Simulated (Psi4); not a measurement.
# M06-L/cc-pVDZ (sweep point 5) run of SiH3Br (SiBrH3), part 2 of 2

Psi4 1.11.

### Step 3. The doublet cation, same level

job.py

```python
import psi4

psi4.set_memory('1600 MB')
psi4.set_num_threads(1)
psi4.core.set_output_file('run.log', False)

geom = psi4.geometry("""
1 2
Si    -0.001670     0.001880    -0.207420
Br     0.013160    -0.019750     2.002820
H      1.396060     0.010900    -0.606440
H     -0.707900     1.215780    -0.582090
H     -0.699650    -1.208820    -0.606880
symmetry c1
""")

psi4.set_options({
    'reference': 'uks',
    'puream': True,
    'scf_type': 'pk',
    'dft_radial_points': 99,
    'dft_spherical_points': 590,
    'maxiter': 150,
})

result = psi4.energy("m06-l/cc-pVDZ")
print(f'm06-l/cc-pVDZ energy: {result:.10f} Eh')
```

Run with:

```sh
$ python job.py
```

run.log:

```text
=> Loading Basis Set <=

    Name: CC-PVDZ
    Role: ORBITAL
    Keyword: BASIS

         ---------------------------------------------------------
                                   SCF
                              UKS Reference
                        1 Threads,   1525 MiB Core
         ---------------------------------------------------------

  ==> Geometry <==

    Molecular point group: c1
    Full point group: C1

    Geometry (in Angstrom), charge = 1, multiplicity = 2:

       Center              X                  Y                   Z               Mass
    ------------   -----------------  -----------------  -----------------  -----------------
         SI          -0.010588078507     0.015417644273    -1.576129218475    27.976926534650
         BR           0.004241921493    -0.006212355727     0.634110781525    78.918337600000
         H            1.387141921493     0.024437644273    -1.975149218475     1.007825032230
         H           -0.716818078507     1.229317644273    -1.950799218475     1.007825032230
         H           -0.708568078507    -1.195282355727    -1.975589218475     1.007825032230

  Running in c1 symmetry.

  Rotational constants: A =      2.84500  B =      0.14544  C =      0.14544 [cm^-1]
  Rotational constants: A =  85290.88951  B =   4360.05386  C =   4360.03769 [MHz]
  Nuclear repulsion =  152.061548320894701

  Charge       = 1
  Multiplicity = 2
  Electrons    = 51
  Nalpha       = 26
  Nbeta        = 25

  ==> Algorithm <==

  SCF Algorithm Type is PK.
  DIIS enabled.
  MOM disabled.
  Fractional occupation disabled.
  Guess Type is SAD.
  Energy threshold   = 1.00e-06
  Density threshold  = 1.00e-06
  Integral threshold = 1.00e-12

  ==> Primary Basis <==

  Basis Set: CC-PVDZ
    Blend: CC-PVDZ
    Number of shells: 28
    Number of basis functions: 60
    Number of Cartesian functions: 63
    Spherical Harmonics?: true
    Max angular momentum: 2

  ==> DFT Potential <==

   => LibXC <=

    Version 7.1.2

   => Composite Functional: M06-L <=

    M06-L Meta-GGA XC Functional

    Deriv               =              1
    GGA                 =           TRUE
    Meta                =           TRUE

    Exchange Hybrid     =          FALSE
    MP2 Hybrid          =          FALSE

   => Exchange Functionals <=

    1.0000   XC_MGGA_X_M06_L

   => Correlation Functionals <=

    1.0000   XC_MGGA_C_M06_L

   => LibXC Density Thresholds  <==

    XC_MGGA_C_M06_L:  1.00E-12
    XC_MGGA_X_M06_L:  1.00E-15

   => Molecular Quadrature <=

    Radial Scheme          =       TREUTLER
    Pruning Scheme         =           NONE
    Nuclear Scheme         =       TREUTLER

    Blocking Scheme        =         OCTREE
    BS radius alpha        =              1
    Pruning alpha          =              1
    Radial Points          =             99
    Spherical Points       =            590
    Total Points           =         275630
    Total Blocks           =           2076
    Max Points             =            256
    Max Functions          =             60
    Weights Tolerance      =       1.00E-15

  ==> Integral Setup <==

  Using in-core PK algorithm.
   Calculation information:
      Number of atoms:                   5
      Number of AO shells:              28
      Number of primitives:            155
      Number of atomic orbitals:        63
      Number of basis functions:        60

      Integral cutoff                 1.00e-12
      Number of threads:                 1

  Performing in-core PK
  Using 3350730 doubles for integral storage.
  We computed 82423 shell quartets total.
  Whereas there are 82621 unique shell quartets.

  ==> DiskJK: Disk-Based J/K Matrices <==

    J tasked:                  Yes
    K tasked:                   No
    wK tasked:                  No
    Memory [MiB]:               98
    Schwarz Cutoff:          1E-12

  Cached 50.0% of DFT collocation blocks in 0.550 [GiB].

  Minimum eigenvalue in the overlap matrix is 1.0704360106E-02.
  Reciprocal condition number of the overlap matrix is 2.7782073045E-03.
    Using symmetric orthogonalization.

  ==> Pre-Iterations <==

  SCF Guess: Superposition of Atomic Densities via on-the-fly atomic UHF (no occupation information).

   -------------------------
    Irrep   Nso     Nmo
   -------------------------
     A         60      60
   -------------------------
    Total      60      60
   -------------------------

  ==> Iterations <==

                        Total Energy        Delta E     RMS |[F,P]|

   @UKS iter SAD: -2863.79524591921563   -2.86380e+03   0.00000e+00
   @UKS iter   1: -2864.88889091755209   -1.09364e+00   8.04149e-03 DIIS/ADIIS
   @UKS iter   2: -2864.92819405735645   -3.93031e-02   3.50589e-03 DIIS/ADIIS
   @UKS iter   3: -2864.92951662286123   -1.32257e-03   3.03109e-03 DIIS/ADIIS
   @UKS iter   4: -2864.96235640119494   -3.28398e-02   1.43377e-04 DIIS/ADIIS
   @UKS iter   5: -2864.96240687638010   -5.04752e-05   5.11616e-05 DIIS
   @UKS iter   6: -2864.96241272364659   -5.84727e-06   2.97251e-05 DIIS
   @UKS iter   7: -2864.96241653092056   -3.80727e-06   7.18795e-06 DIIS
   @UKS iter   8: -2864.96241766900539   -1.13808e-06   1.25660e-05 DIIS
   @UKS iter   9: -2864.96241797327957   -3.04274e-07   1.16173e-05 DIIS
   @UKS iter  10: -2864.96242027482867   -2.30155e-06   1.24028e-05 DIIS
   @UKS iter  11: -2864.96242372880261   -3.45397e-06   1.08870e-05 DIIS
   @UKS iter  12: -2864.96243185072535   -8.12192e-06   9.64868e-06 DIIS
   @UKS iter  13: -2864.96243199049104   -1.39766e-07   1.11429e-05 DIIS
   @UKS iter  14: -2864.96243406697204   -2.07648e-06   4.42565e-06 DIIS
   @UKS iter  15: -2864.96243488429900   -8.17327e-07   5.66628e-06 DIIS
   @UKS iter  16: -2864.96243492240956   -3.81106e-08   2.89687e-06 DIIS
   @UKS iter  17: -2864.96243502392554   -1.01516e-07   2.79032e-07 DIIS
  Energy and wave function converged.

  ==> Post-Iterations <==

   Electrons on quadrature grid:
      Nalpha   =   26.0000000782 ; deviation = 7.816e-08
      Nbeta    =   25.0000000571 ; deviation = 5.712e-08
      Ntotal   =   51.0000001353 ; deviation = 1.353e-07

   @Spin Contamination Metric:   3.734430420E-03
   @S^2 Expected:                7.500000000E-01
   @S^2 Observed:                7.537344304E-01
   @S   Expected:                5.000000000E-01
   @S   Observed:                5.000000000E-01

    Orbital Energies [Eh]
    ---------------------

    Alpha Occupied:

       1A   -482.493580     2A    -66.104580     3A    -62.748648
       4A    -56.457479     5A    -56.453784     6A    -56.451543
       7A     -9.035715     8A     -6.809682     9A     -6.801066
      10A     -6.791501    11A     -5.516770    12A     -3.829848
      13A     -3.824363    14A     -3.822210    15A     -2.879802
      16A     -2.878873    17A     -2.871673    18A     -2.865248
      19A     -2.864073    20A     -1.048109    21A     -0.762594
      22A     -0.620628    23A     -0.609532    24A     -0.589338
      25A     -0.563990    26A     -0.533961

    Alpha Virtual:

      27A     -0.244230    28A     -0.178325    29A     -0.171975
      30A     -0.156371    31A      0.017284    32A      0.024018
      33A      0.026416    34A      0.079073    35A      0.088538
      36A      0.104671    37A      0.194860    38A      0.224832
      39A      0.231061    40A      0.237738    41A      0.241582
      42A      0.271535    43A      0.286515    44A      0.306439
      45A      0.418239    46A      0.422223    47A      0.441722
      48A      0.528994    49A      0.642476    50A      0.649216
      51A      0.833907    52A      0.986111    53A      1.189090
      54A      1.200931    55A      1.287601    56A      1.457253
      57A      1.466188    58A      1.670644    59A      1.819431
      60A      1.841957

    Beta Occupied:

       1A   -482.491540     2A    -66.104485     3A    -62.747787
       4A    -56.453291     5A    -56.452571     6A    -56.450344
       7A     -9.033771     8A     -6.805264     9A     -6.799625
      10A     -6.790086    11A     -5.516640    12A     -3.829939
      13A     -3.823681    14A     -3.822170    15A     -2.874932
      16A     -2.874773    17A     -2.867911    18A     -2.864069
      19A     -2.862472    20A     -1.014103    21A     -0.752291
      22A     -0.597422    23A     -0.582394    24A     -0.581644
      25A     -0.522566

    Beta Virtual:

      26A     -0.512421    27A     -0.240216    28A     -0.170760
      29A     -0.170635    30A     -0.151017    31A      0.028167
      32A      0.029628    33A      0.030259    34A      0.083493
      35A      0.089734    36A      0.107778    37A      0.201046
      38A      0.242248    39A      0.242352    40A      0.279658
      41A      0.284251    42A      0.292769    43A      0.294935
      44A      0.312646    45A      0.427132    46A      0.447241
      47A      0.454021    48A      0.535843    49A      0.659785
      50A      0.661320    51A      0.845483    52A      1.007484
      53A      1.215063    54A      1.216779    55A      1.306323
      56A      1.481250    57A      1.482545    58A      1.690394
      59A      1.842251    60A      1.850844

    Final Occupation by Irrep:
              A
    DOCC [    25 ]
    SOCC [     1 ]
    NA   [    26 ]
    NB   [    25 ]

  @UKS Final Energy: -2864.96243502392554

   => Energetics <=

    Nuclear Repulsion Energy =            152.0615483208947012
    One-Electron Energy =               -4273.0224857345474447
    Two-Electron Energy =                1368.9808386224740389
    DFT Exchange-Correlation Energy =    -112.9823362327471585
    Empirical Dispersion Energy =           0.0000000000000000
    VV10 Nonlocal Energy =                  0.0000000000000000
    Total Energy =                      -2864.9624350239255364

  UHF NO Occupations:
  HONO-2 :   24  A 1.9993065
  HONO-1 :   25  A 1.9991616
  HONO-0 :   26  A 1.0000000
  LUNO+0 :   27  A 0.0008384
  LUNO+1 :   28  A 0.0006935
  LUNO+2 :   29  A 0.0001442
  LUNO+3 :   30  A 0.0000966

Computation Completed

Properties will be evaluated at   0.000000,   0.000000,   0.000000 [a0]

Properties computed using the SCF density matrix

 Multipole Moments:

 ------------------------------------------------------------------------------------
     Multipole            Electronic (a.u.)      Nuclear  (a.u.)        Total (a.u.)
 ------------------------------------------------------------------------------------

 L = 1.  Multiply by 2.5417464519 to convert [e a0] to [Debye]
 Dipole X            :          0.1947370           -0.0718286            0.1229084
 Dipole Y            :         -0.0905372            0.1075018            0.0169646
 Dipole Z            :          9.5843558          -10.9102759           -1.3259201
 Magnitude           :                                                    1.3317125

 ------------------------------------------------------------------------------------

	total time  =         25 seconds =       0.42 minutes
```

The script printed:

```text
m06-l/cc-pVDZ energy: -2864.9624350239 Eh
```

It took 27 s on 1 thread of Intel Xeon 6975P-C (Granite Rapids), shared host; peak memory 1 GiB.

### Step 4. Summary of results

What follows sums up all 2 parts.

At M06-L/cc-pVDZ (sweep point 5):

| quantity | value |
| --- | --- |
| singlet SiH3Br: total energy | -2865.35145 Eh |
| singlet SiH3Br: dipole moment | 1.69 D |
| singlet SiH3Br: HOMO energy | -7.23 eV |
| singlet SiH3Br: LUMO energy | -0.34 eV |
| singlet SiH3Br: HOMO–LUMO gap | 6.90 eV |
| doublet cation: total energy | -2864.96244 Eh |
| doublet cation: HOMO energy (highest over α and β) | -14.22 eV |
| doublet cation: LUMO energy (lowest over α and β) | -13.94 eV |
| doublet cation: ⟨S²⟩ | 0.754 |
| vertical ionisation energy (to the doublet cation) | 10.586 eV |

What this shows: Removing an electron at fixed nuclei costs 10.59 eV (1021 kJ/mol). −ε(HOMO) before ionisation, 7.23 eV, is 3.35 eV below this ionisation energy.
